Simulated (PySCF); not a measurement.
# C₆H₅F: core binding energies at several levels of theory, part 3 of 4

PySCF 2.14.0. Atoms count from 0.

### Step 7. Core-electron binding energies: HF, X2C

The job: settings as JSON, then the geometry in Å.

```
{"job": {"kind": "xps", "xc": "HF"}, "charge": 0, "multiplicity": 1}
F     -1.803621     0.349042    -1.620347
C     -0.914376     0.265801    -0.598257
C      0.055428     1.423146    -0.423451
C      1.136265     0.628471    -0.438818
C      0.338679    -0.654603    -0.644525
C     -0.249437    -1.313714     0.598069
C     -1.340194    -0.533115     0.623097
H     -0.100880     2.493527    -0.268213
H      2.200213     0.810021    -0.266023
H      0.525693    -1.264082    -1.540058
H      0.137332    -2.080932     1.273510
H     -2.193179    -0.437442     1.299300
```

Level: delta-SCF UKS HF, pcX-2 on the ionised atom, pcseg-1 elsewhere, spin-free X2C.

What it wrote:

```text
ground state, core basis on atom 0 (F), 154 functions
  cycle   1  E = -329.44882115  |g| = 6.35e-01
  cycle   2  E = -329.54034677  |g| = 3.64e-01
  cycle   3  E = -329.56293709  |g| = 8.12e-02
  cycle   4  E = -329.56503738  |g| = 1.38e-02
  cycle   5  E = -329.56510650  |g| = 4.48e-03
  cycle   6  E = -329.56511421  |g| = 1.44e-03
  cycle   7  E = -329.56511541  |g| = 5.95e-04
  cycle   8  E = -329.56511557  |g| = 1.99e-04
  E(ground) = -329.56511557 Eh
hole in F 1s of atom 0
  cycle   1  E = -303.25636105  |g| = 2.56e+00
  cycle   2  E = -303.91835727  |g| = 1.18e+00
  cycle   3  E = -304.15468594  |g| = 9.30e-02
  cycle   4  E = -304.15719129  |g| = 2.96e-02
  cycle   5  E = -304.15760416  |g| = 1.26e-02
  cycle   6  E = -304.15772100  |g| = 4.59e-03
  cycle   7  E = -304.15773641  |g| = 1.53e-03
  cycle   8  E = -304.15773905  |g| = 6.50e-04
  cycle   9  E = -304.15774016  |g| = 4.43e-04
  E(ion) = -304.15774016 Eh   <S^2> = 0.7618   hole on atom = 1.000   binding energy = 691.370 eV
ground state, core basis on atom 1 (C), 154 functions
  cycle   1  E = -329.52186605  |g| = 6.49e-02
  cycle   2  E = -329.52233619  |g| = 3.85e-02
  cycle   3  E = -329.52256895  |g| = 4.17e-03
  cycle   4  E = -329.52257448  |g| = 9.36e-04
  cycle   5  E = -329.52257484  |g| = 4.20e-04
  E(ground) = -329.52257484 Eh
hole in C 1s of atom 1
  cycle   1  E = -318.19066379  |g| = 1.50e+00
  cycle   2  E = -318.44869998  |g| = 9.61e-01
  cycle   3  E = -318.74410737  |g| = 1.65e-01
  cycle   4  E = -318.75516774  |g| = 4.81e-02
  cycle   5  E = -318.75648793  |g| = 2.15e-02
  cycle   6  E = -318.75723578  |g| = 1.39e-02
  cycle   7  E = -318.75782055  |g| = 8.08e-03
  cycle   8  E = -318.75804062  |g| = 4.89e-03
  cycle   9  E = -318.75814052  |g| = 4.15e-03
  cycle  10  E = -318.75819854  |g| = 4.06e-03
[... 30 cycles left out ...]
  cycle  41  E = -318.75671156  |g| = 4.34e-03
  cycle  42  E = -318.75806995  |g| = 5.94e-03
  cycle  43  E = -318.75641763  |g| = 7.59e-03
  cycle  44  E = -318.75690907  |g| = 7.01e-03
  cycle  45  E = -318.75715696  |g| = 6.37e-03
  cycle  46  E = -318.75679662  |g| = 6.41e-03
  cycle  47  E = -318.75675231  |g| = 6.49e-03
  cycle  48  E = -318.75676344  |g| = 6.19e-03
  cycle  49  E = -318.75634688  |g| = 7.02e-03
  cycle  50  E = -318.75613246  |g| = 7.79e-03
hole again with damping 0.5
  cycle   1  E = -318.19066379  |g| = 1.50e+00
  cycle   2  E = -318.44869998  |g| = 9.61e-01
  cycle   3  E = -318.75073448  |g| = 1.03e-01
  cycle   4  E = -318.75433217  |g| = 4.89e-02
  cycle   5  E = -318.75540790  |g| = 3.35e-02
  cycle   6  E = -318.75655280  |g| = 2.00e-02
  cycle   7  E = -318.75726542  |g| = 1.39e-02
  cycle   8  E = -318.75782957  |g| = 7.70e-03
  cycle   9  E = -318.75808501  |g| = 4.42e-03
  cycle  10  E = -318.75816600  |g| = 4.11e-03
[... 11 cycles left out ...]
  cycle  22  E = -318.75966787  |g| = 9.73e-03
  cycle  23  E = -318.75849403  |g| = 6.19e-03
  cycle  24  E = -318.75887204  |g| = 5.61e-03
  cycle  25  E = -318.75889255  |g| = 5.64e-03
  cycle  26  E = -318.75889921  |g| = 5.65e-03
  cycle  27  E = -318.75966052  |g| = 4.59e-03
  cycle  28  E = -318.76001634  |g| = 1.67e-03
  cycle  29  E = -318.75998210  |g| = 1.76e-03
  cycle  30  E = -318.76002309  |g| = 5.05e-04
  cycle  31  E = -318.76002522  |g| = 1.56e-04
  E(ion) = -318.76002522 Eh   <S^2> = 1.0750   hole on atom = 1.000   binding energy = 292.864 eV
ground state, core basis on atom 2 (C), 154 functions
  cycle   1  E = -329.51458086  |g| = 3.23e-02
  cycle   2  E = -329.51474900  |g| = 8.21e-03
  cycle   3  E = -329.51476687  |g| = 3.82e-03
  cycle   4  E = -329.51477093  |g| = 8.75e-04
  cycle   5  E = -329.51477128  |g| = 3.78e-04
  E(ground) = -329.51477128 Eh
hole in C 1s of atom 2
  cycle   1  E = -318.26482251  |g| = 1.50e+00
  cycle   2  E = -318.54747452  |g| = 9.25e-01
  cycle   3  E = -318.83181827  |g| = 1.42e-01
  cycle   4  E = -318.84174037  |g| = 4.49e-02
  cycle   5  E = -318.84330806  |g| = 2.40e-02
  cycle   6  E = -318.84464906  |g| = 1.69e-02
  cycle   7  E = -318.84569193  |g| = 1.27e-02
  cycle   8  E = -318.84651607  |g| = 9.97e-03
  cycle   9  E = -318.84727294  |g| = 5.86e-03
  cycle  10  E = -318.84760345  |g| = 2.77e-03
[... 30 cycles left out ...]
  cycle  41  E = -318.84718664  |g| = 3.06e-03
  cycle  42  E = -318.84717118  |g| = 3.19e-03
  cycle  43  E = -318.84713548  |g| = 3.56e-03
  cycle  44  E = -318.84696309  |g| = 4.79e-03
  cycle  45  E = -318.84731176  |g| = 2.42e-03
  cycle  46  E = -318.84756762  |g| = 2.07e-03
  cycle  47  E = -318.84744628  |g| = 1.80e-03
  cycle  48  E = -318.84748883  |g| = 1.80e-03
  cycle  49  E = -318.84743521  |g| = 1.84e-03
  cycle  50  E = -318.84717946  |g| = 3.20e-03
hole again with damping 0.5
  cycle   1  E = -318.26482251  |g| = 1.50e+00
  cycle   2  E = -318.54747452  |g| = 9.25e-01
  cycle   3  E = -318.83551811  |g| = 1.17e-01
  cycle   4  E = -318.84052530  |g| = 4.90e-02
  cycle   5  E = -318.84184467  |g| = 3.44e-02
  cycle   6  E = -318.84342759  |g| = 2.26e-02
  cycle   7  E = -318.84465856  |g| = 1.71e-02
  cycle   8  E = -318.84595113  |g| = 1.18e-02
  cycle   9  E = -318.84672344  |g| = 8.64e-03
  cycle  10  E = -318.84742581  |g| = 5.14e-03
[... 60 cycles left out ...]
  cycle  71  E = -318.84717516  |g| = 3.14e-03
  cycle  72  E = -318.84704627  |g| = 3.98e-03
  cycle  73  E = -318.84707535  |g| = 3.77e-03
  cycle  74  E = -318.84722843  |g| = 2.50e-03
  cycle  75  E = -318.84717241  |g| = 2.93e-03
  cycle  76  E = -318.84749225  |g| = 1.31e-03
  cycle  77  E = -318.84760140  |g| = 1.56e-03
  cycle  78  E = -318.84742100  |g| = 1.87e-03
  cycle  79  E = -318.84733487  |g| = 2.38e-03
  cycle  80  E = -318.84732431  |g| = 2.45e-03
hole again, all orbitals by overlap
  cycle   1  E = -318.26482251  |g| = 1.50e+00
  cycle   2  E = -318.54747452  |g| = 9.25e-01
  cycle   3  E = -318.83551811  |g| = 1.17e-01
  cycle   4  E = -318.84052530  |g| = 4.90e-02
  cycle   5  E = -318.84184467  |g| = 3.44e-02
  cycle   6  E = -318.84342759  |g| = 2.26e-02
  cycle   7  E = -318.84465856  |g| = 1.71e-02
  cycle   8  E = -318.84595113  |g| = 1.18e-02
  cycle   9  E = -318.84672344  |g| = 8.64e-03
  cycle  10  E = -318.84742581  |g| = 5.14e-03
[... 60 cycles left out ...]
  cycle  71  E = -318.84717516  |g| = 3.14e-03
  cycle  72  E = -318.84704627  |g| = 3.98e-03
  cycle  73  E = -318.84707535  |g| = 3.77e-03
  cycle  74  E = -318.84722843  |g| = 2.50e-03
  cycle  75  E = -318.84717241  |g| = 2.93e-03
  cycle  76  E = -318.84749225  |g| = 1.31e-03
  cycle  77  E = -318.84760140  |g| = 1.56e-03
  cycle  78  E = -318.84742100  |g| = 1.87e-03
  cycle  79  E = -318.84733487  |g| = 2.38e-03
  cycle  80  E = -318.84732431  |g| = 2.45e-03
  E(ion) = -318.84732431 Eh   <S^2> = 0.9870   hole on atom = 1.000   binding energy = 290.276 eV
ground state, core basis on atom 3 (C), 154 functions
  cycle   1  E = -329.51382084  |g| = 2.87e-02
  cycle   2  E = -329.51391795  |g| = 7.68e-03
  cycle   3  E = -329.51392952  |g| = 4.36e-03
  cycle   4  E = -329.51393399  |g| = 4.90e-04
  E(ground) = -329.51393399 Eh
hole in C 1s of atom 3
  cycle   1  E = -318.25741933  |g| = 1.50e+00
  cycle   2  E = -318.52963535  |g| = 9.41e-01
  cycle   3  E = -318.82515001  |g| = 1.45e-01
  cycle   4  E = -318.83563279  |g| = 4.54e-02
  cycle   5  E = -318.83731660  |g| = 2.52e-02
  cycle   6  E = -318.83882420  |g| = 1.89e-02
  cycle   7  E = -318.84018429  |g| = 1.52e-02
  cycle   8  E = -318.84145222  |g| = 1.26e-02
  cycle   9  E = -318.84284443  |g| = 7.71e-03
  cycle  10  E = -318.84343806  |g| = 3.48e-03
  cycle  11  E = -318.84348736  |g| = 1.85e-03
  cycle  12  E = -318.84350242  |g| = 1.33e-03
  cycle  13  E = -318.84350910  |g| = 1.26e-03
  cycle  14  E = -318.84351519  |g| = 1.24e-03
  cycle  15  E = -318.84352222  |g| = 1.23e-03
  cycle  16  E = -318.84353535  |g| = 1.22e-03
  cycle  17  E = -318.84359450  |g| = 1.12e-03
  cycle  18  E = -318.84370544  |g| = 1.01e-03
  cycle  19  E = -318.84367859  |g| = 7.37e-04
  cycle  20  E = -318.84370649  |g| = 2.10e-04
  cycle  21  E = -318.84370633  |g| = 1.40e-04
  E(ion) = -318.84370633 Eh   <S^2> = 1.0876   hole on atom = 1.000   binding energy = 290.352 eV
ground state, core basis on atom 4 (C), 154 functions
  cycle   1  E = -329.51663910  |g| = 3.37e-02
  cycle   2  E = -329.51683074  |g| = 7.13e-03
  cycle   3  E = -329.51684518  |g| = 3.48e-03
  cycle   4  E = -329.51684839  |g| = 6.06e-04
  cycle   5  E = -329.51684860  |g| = 2.46e-04
  E(ground) = -329.51684860 Eh
hole in C 1s of atom 4
  cycle   1  E = -318.25957365  |g| = 1.51e+00
  cycle   2  E = -318.55363547  |g| = 8.91e-01
  cycle   3  E = -318.81806312  |g| = 1.38e-01
  cycle   4  E = -318.82625846  |g| = 3.86e-02
  cycle   5  E = -318.82721802  |g| = 1.92e-02
  cycle   6  E = -318.82783004  |g| = 1.20e-02
  cycle   7  E = -318.82828058  |g| = 6.38e-03
  cycle   8  E = -318.82840926  |g| = 4.25e-03
  cycle   9  E = -318.82847947  |g| = 3.81e-03
  cycle  10  E = -318.82852658  |g| = 3.79e-03
[... 30 cycles left out ...]
  cycle  41  E = -318.82556214  |g| = 9.09e-03
  cycle  42  E = -318.82355389  |g| = 1.58e-02
  cycle  43  E = -318.82698973  |g| = 3.67e-03
  cycle  44  E = -318.82856262  |g| = 6.20e-03
  cycle  45  E = -318.82702574  |g| = 4.19e-03
  cycle  46  E = -318.82727980  |g| = 3.92e-03
  cycle  47  E = -318.82730684  |g| = 3.92e-03
  cycle  48  E = -318.82736955  |g| = 3.87e-03
  cycle  49  E = -318.82740882  |g| = 3.89e-03
  cycle  50  E = -318.82738359  |g| = 3.87e-03
hole again with damping 0.5
  cycle   1  E = -318.25957365  |g| = 1.51e+00
  cycle   2  E = -318.55363547  |g| = 8.91e-01
  cycle   3  E = -318.82094283  |g| = 1.16e-01
  cycle   4  E = -318.82548495  |g| = 4.56e-02
  cycle   5  E = -318.82634713  |g| = 3.05e-02
  cycle   6  E = -318.82725193  |g| = 1.83e-02
  cycle   7  E = -318.82781440  |g| = 1.25e-02
  cycle   8  E = -318.82828362  |g| = 6.05e-03
  cycle   9  E = -318.82843688  |g| = 4.01e-03
  cycle  10  E = -318.82849473  |g| = 3.82e-03
[... 60 cycles left out ...]
  cycle  71  E = -318.82717539  |g| = 5.29e-03
  cycle  72  E = -318.82819320  |g| = 5.75e-03
  cycle  73  E = -318.82718796  |g| = 5.67e-03
  cycle  74  E = -318.82748128  |g| = 5.42e-03
  cycle  75  E = -318.82717183  |g| = 5.32e-03
  cycle  76  E = -318.82805931  |g| = 6.11e-03
  cycle  77  E = -318.82834701  |g| = 6.77e-03
  cycle  78  E = -318.82773594  |g| = 5.57e-03
  cycle  79  E = -318.82790842  |g| = 5.73e-03
  cycle  80  E = -318.82447607  |g| = 1.72e-02
hole again, all orbitals by overlap
  cycle   1  E = -318.25957365  |g| = 1.51e+00
  cycle   2  E = -318.55363547  |g| = 8.91e-01
  cycle   3  E = -318.82094283  |g| = 1.16e-01
  cycle   4  E = -318.82548495  |g| = 4.56e-02
  cycle   5  E = -318.82634713  |g| = 3.05e-02
  cycle   6  E = -318.82725193  |g| = 1.83e-02
  cycle   7  E = -318.82781440  |g| = 1.25e-02
  cycle   8  E = -318.82828362  |g| = 6.05e-03
  cycle   9  E = -318.82843688  |g| = 4.01e-03
  cycle  10  E = -318.82849473  |g| = 3.82e-03
[... 60 cycles left out ...]
  cycle  71  E = -318.82717539  |g| = 5.29e-03
  cycle  72  E = -318.82819320  |g| = 5.75e-03
  cycle  73  E = -318.82718796  |g| = 5.67e-03
  cycle  74  E = -318.82748128  |g| = 5.42e-03
  cycle  75  E = -318.82717183  |g| = 5.32e-03
  cycle  76  E = -318.82805931  |g| = 6.11e-03
  cycle  77  E = -318.82834701  |g| = 6.77e-03
  cycle  78  E = -318.82773594  |g| = 5.57e-03
  cycle  79  E = -318.82790842  |g| = 5.73e-03
  cycle  80  E = -318.82447607  |g| = 1.72e-02
  E(ion) = -318.82447607 Eh   <S^2> = 1.0836   hole on atom = 1.000   binding energy = 290.954 eV
```

It took 2 min on 1 thread of Arm Neoverse V1, shared host; peak memory 0.47 GiB.

Why it failed: The run did not converge. Numbers from the part that failed are no properties of the molecule.

### Step 8. Core holes by ΔSCF: SCAN, X2C

The job, as its differences from that of step 7:

```diff
@@ -1,2 +1,2 @@
-{"job": {"kind": "xps", "xc": "HF"}, "charge": 0, "multiplicity": 1}
+{"job": {"kind": "xps", "basis": "pcX-1"}, "charge": 0, "multiplicity": 1}
 F     -1.803621     0.349042    -1.620347
```

Method: delta-SCF UKS SCAN, pcX-1 on the ionised atom, pcseg-1 elsewhere, spin-free X2C.

What it wrote:

```text
ground state, core basis on atom 0 (F), 133 functions
  cycle   1  E = -331.24204491  |g| = 6.09e-01
  cycle   2  E = -331.19223816  |g| = 8.57e-01
  cycle   3  E = -331.30915898  |g| = 1.11e-01
  cycle   4  E = -331.31125697  |g| = 3.72e-02
  cycle   5  E = -331.31153586  |g| = 1.01e-02
  cycle   6  E = -331.31154887  |g| = 7.49e-03
  cycle   7  E = -331.31156120  |g| = 2.29e-03
  cycle   8  E = -331.31156328  |g| = 4.62e-04
  E(ground) = -331.32234618 Eh
hole in F 1s of atom 0
  cycle   1  E = -304.97645529  |g| = 2.57e+00
  cycle   2  E = -304.53160890  |g| = 2.28e+00
  cycle   3  E = -305.58294625  |g| = 7.35e-01
  cycle   4  E = -305.67663157  |g| = 5.76e-01
  cycle   5  E = -305.84448765  |g| = 1.66e-01
  cycle   6  E = -305.85935732  |g| = 4.48e-02
  cycle   7  E = -305.86025484  |g| = 8.17e-03
  cycle   8  E = -305.86028044  |g| = 4.69e-03
  cycle   9  E = -305.86029184  |g| = 8.40e-04
  cycle  10  E = -305.86029257  |g| = 7.40e-04
  cycle  11  E = -305.86029249  |g| = 3.42e-04
  E(ion) = -305.87633560 Eh   <S^2> = 0.7568   hole on atom = 1.000   binding energy = 692.421 eV
ground state, core basis on atom 1 (C), 133 functions
  cycle   1  E = -331.31524217  |g| = 3.41e-02
  cycle   2  E = -331.31509231  |g| = 3.95e-02
  cycle   3  E = -331.31541985  |g| = 6.46e-03
  cycle   4  E = -331.31542129  |g| = 5.39e-03
  cycle   5  E = -331.31542940  |g| = 9.49e-04
  cycle   6  E = -331.31542840  |g| = 2.13e-04
  E(ground) = -331.32401488 Eh
hole in C 1s of atom 1
  cycle   1  E = -319.98091143  |g| = 1.52e+00
  cycle   2  E = -318.41892211  |g| = 2.37e+00
  cycle   3  E = -320.42341251  |g| = 5.14e-01
  cycle   4  E = -320.42541733  |g| = 4.65e-01
  cycle   5  E = -320.54250935  |g| = 1.16e-01
  cycle   6  E = -320.54885509  |g| = 2.76e-02
  cycle   7  E = -320.54924840  |g| = 9.73e-03
  cycle   8  E = -320.54929565  |g| = 7.33e-03
  cycle   9  E = -320.54933419  |g| = 2.60e-03
  cycle  10  E = -320.54935455  |g| = 2.00e-03
  cycle  11  E = -320.54937064  |g| = 2.05e-03
  cycle  12  E = -320.54938365  |g| = 1.42e-03
  cycle  13  E = -320.54940114  |g| = 1.11e-03
  cycle  14  E = -320.54941432  |g| = 7.57e-04
  cycle  15  E = -320.54941710  |g| = 3.83e-04
  E(ion) = -320.55806830 Eh   <S^2> = 0.7873   hole on atom = 1.000   binding energy = 292.956 eV
ground state, core basis on atom 2 (C), 133 functions
  cycle   1  E = -331.31548903  |g| = 4.44e-02
  cycle   2  E = -331.31449717  |g| = 7.62e-02
  cycle   3  E = -331.31585051  |g| = 1.54e-02
  cycle   4  E = -331.31590259  |g| = 6.99e-03
  cycle   5  E = -331.31591692  |g| = 2.65e-03
  cycle   6  E = -331.31591623  |g| = 5.01e-04
  cycle   7  E = -331.31591595  |g| = 1.39e-04
  E(ground) = -331.32485613 Eh
hole in C 1s of atom 2
  cycle   1  E = -320.05857188  |g| = 1.51e+00
  cycle   2  E = -318.78301551  |g| = 2.13e+00
  cycle   3  E = -320.50525672  |g| = 5.19e-01
  cycle   4  E = -320.59108904  |g| = 3.03e-01
  cycle   5  E = -320.62818919  |g| = 1.29e-01
  cycle   6  E = -320.63531675  |g| = 4.90e-02
  cycle   7  E = -320.63649575  |g| = 1.58e-02
  cycle   8  E = -320.63663768  |g| = 6.46e-03
  cycle   9  E = -320.63669359  |g| = 3.50e-03
  cycle  10  E = -320.63672148  |g| = 2.67e-03
  cycle  11  E = -320.63673707  |g| = 1.50e-03
  cycle  12  E = -320.63674380  |g| = 1.08e-03
  cycle  13  E = -320.63674641  |g| = 8.76e-04
  cycle  14  E = -320.63674894  |g| = 7.77e-04
  cycle  15  E = -320.63675289  |g| = 7.33e-04
  cycle  16  E = -320.63675861  |g| = 6.77e-04
  cycle  17  E = -320.63677090  |g| = 5.74e-04
  cycle  18  E = -320.63677242  |g| = 3.99e-04
  E(ion) = -320.64484095 Eh   <S^2> = 0.8028   hole on atom = 1.000   binding energy = 290.618 eV
ground state, core basis on atom 3 (C), 133 functions
  cycle   1  E = -331.31496736  |g| = 5.78e-02
  cycle   2  E = -331.31126727  |g| = 1.30e-01
  cycle   3  E = -331.31572122  |g| = 1.29e-02
  cycle   4  E = -331.31574894  |g| = 8.54e-03
  cycle   5  E = -331.31576607  |g| = 1.99e-03
  cycle   6  E = -331.31576809  |g| = 5.30e-04
  cycle   7  E = -331.31576685  |g| = 7.23e-05
  E(ground) = -331.32461467 Eh
hole in C 1s of atom 3
  cycle   1  E = -320.05224306  |g| = 1.51e+00
  cycle   2  E = -318.76732817  |g| = 2.12e+00
  cycle   3  E = -320.49698956  |g| = 5.12e-01
  cycle   4  E = -320.58454797  |g| = 2.87e-01
  cycle   5  E = -320.62268175  |g| = 1.31e-01
  cycle   6  E = -320.63033903  |g| = 4.95e-02
  cycle   7  E = -320.63160141  |g| = 1.43e-02
  cycle   8  E = -320.63173055  |g| = 7.06e-03
  cycle   9  E = -320.63180318  |g| = 4.40e-03
  cycle  10  E = -320.63185145  |g| = 3.33e-03
  cycle  11  E = -320.63187776  |g| = 2.23e-03
  cycle  12  E = -320.63189273  |g| = 1.41e-03
  cycle  13  E = -320.63189777  |g| = 1.04e-03
  cycle  14  E = -320.63190099  |g| = 8.62e-04
  cycle  15  E = -320.63190450  |g| = 8.33e-04
  cycle  16  E = -320.63190836  |g| = 8.14e-04
  cycle  17  E = -320.63191889  |g| = 7.62e-04
  cycle  18  E = -320.63192928  |g| = 6.54e-04
  cycle  19  E = -320.63193092  |g| = 5.46e-04
  cycle  20  E = -320.63193121  |g| = 4.34e-04
  E(ion) = -320.63993632 Eh   <S^2> = 0.8217   hole on atom = 1.000   binding energy = 290.745 eV
ground state, core basis on atom 4 (C), 133 functions
  cycle   1  E = -331.31499303  |g| = 4.60e-02
  cycle   2  E = -331.31387738  |g| = 7.75e-02
  cycle   3  E = -331.31539086  |g| = 1.72e-02
  cycle   4  E = -331.31545884  |g| = 6.58e-03
  cycle   5  E = -331.31546949  |g| = 2.69e-03
  cycle   6  E = -331.31546980  |g| = 4.85e-04
  E(ground) = -331.32448205 Eh
hole in C 1s of atom 4
  cycle   1  E = -320.04894466  |g| = 1.52e+00
  cycle   2  E = -318.93067181  |g| = 2.11e+00
  cycle   3  E = -320.48784707  |g| = 5.45e-01
  cycle   4  E = -320.51667425  |g| = 4.51e-01
  cycle   5  E = -320.61644872  |g| = 1.08e-01
  cycle   6  E = -320.62102600  |g| = 5.71e-02
  cycle   7  E = -320.62227785  |g| = 9.21e-03
  cycle   8  E = -320.62233350  |g| = 4.45e-03
  cycle   9  E = -320.62236307  |g| = 2.43e-03
  cycle  10  E = -320.62238670  |g| = 2.01e-03
  cycle  11  E = -320.62240631  |g| = 2.00e-03
  cycle  12  E = -320.62242284  |g| = 1.48e-03
  cycle  13  E = -320.62244900  |g| = 9.68e-04
  cycle  14  E = -320.62246047  |g| = 6.35e-04
  cycle  15  E = -320.62246162  |g| = 3.79e-04
  E(ion) = -320.63040937 Eh   <S^2> = 0.7849   hole on atom = 1.000   binding energy = 291.001 eV
```

Wall time 35 s (1 thread of Arm Neoverse V1, shared host); peak memory 0.42 GiB.

Binding energies by hole, beside the orbital energy of the ground state; the difference holds orbital relaxation and, for a density functional, its self-interaction error:

```
     hole  stands for                                       environment  ΔSCF (eV)  −ε (eV)   ⟨S²⟩
F1s on F0          F0                         fluorine on an sp3 carbon     692.42    666.1  0.757
C1s on C1          C1  allylic fully substituted sp3 carbon bonded to F     292.96    276.1  0.787
C1s on C2      C2, C6                                         alkene CH     290.62    274.0  0.803
C1s on C3      C3, C5                                         alkene CH     290.74    274.1  0.822
C1s on C4          C4                                    allylic sp3 CH     291.00    274.2  0.785
```

Each hole run stands for the others of its class of like atoms.

[end of part 3 of 4]
